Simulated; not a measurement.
# Li6Sn: the cost of one run

Method: DFT PBE, scalar-relativistic, plane waves, PAW.

**1. The structure to begin with**

Symmetry: I4/mmm, No. 139, tetragonal system. The conventional cell has a = 6.366 Å, b = 6.366 Å, c = 6.288 Å, α = 90.00°, β = 90.00°, γ = 90.00°. Around Li (site symmetry 4mm) lie 1 Sn at 1.81 Å. Li (site symmetry m2m) is surrounded by 1 Sn at 1.85 Å. Around Sn (site symmetry 4/mmm) lie 6 Li at 1.81 to 1.85 Å.

As a file:

```xyz
7
Lattice="-3.1828 3.1828 3.1442 3.1828 -3.1828 3.1442 3.1828 3.1828 -3.1442" Properties=species:S:1:pos:R:3 pbc="T T T"
Li    0.0000    0.0000    4.4828
Li    0.0000    0.0000    1.8055
Li    0.0000    4.5188    0.0000
Li    0.0000    1.8468    0.0000
Li    4.5188    0.0000    0.0000
Li    1.8468    0.0000    0.0000
Sn    0.0000    0.0000    0.0000
```

The cell is invented: species swapped into a database cell of ReF6 (I4/mmm, No. 139), with Sn on the Re sites and Li on the F sites. Lengths come from tabulated atomic sizes and are only a guess.

**2. A first look at the guess**

The input, input.yaml:

```yaml
crystal:
  lattice:
    - [-3.18278705, 3.18278705, 3.14417133]
    - [3.18278705, -3.18278705, 3.14417133]
    - [3.18278705, 3.18278705, -3.14417133]
  atoms:
    - { symbol: Li, position: [0.71287733, 0.71287733, 0.0] }
    - { symbol: Li, position: [0.28712267, 0.28712267, 0.0] }
    - { symbol: Li, position: [0.7098819, 0.0, 0.7098819] }
    - { symbol: Li, position: [0.2901181, 0.0, 0.2901181] }
    - { symbol: Li, position: [0.0, 0.7098819, 0.7098819] }
    - { symbol: Li, position: [0.0, 0.2901181, 0.2901181] }
    - { symbol: Sn, position: [0.0, 0.0, 0.0] }
basis:
  ecutwfc: 420
kpoints:
  mp_grid: { grid: [4, 4, 4] }
hamiltonian:
  xc: pbe
scf:
  occupations: { method: gaussian, width: 0.1 }
  lower_state_search: "off"
output:
  forces: true
  stress: true
  eigenvalues: true
```

The run is started by

```
dft run input.yaml --threads 1 --pin off --max-ram 2560MiB --backend cpu --events-out ev --progress --plain --runs-dir out
```

What time and memory should one allow on 1 thread of AMD EPYC 7R13 (Zen 3), shared host?

About 2 s, with a peak of 0.43 GiB.
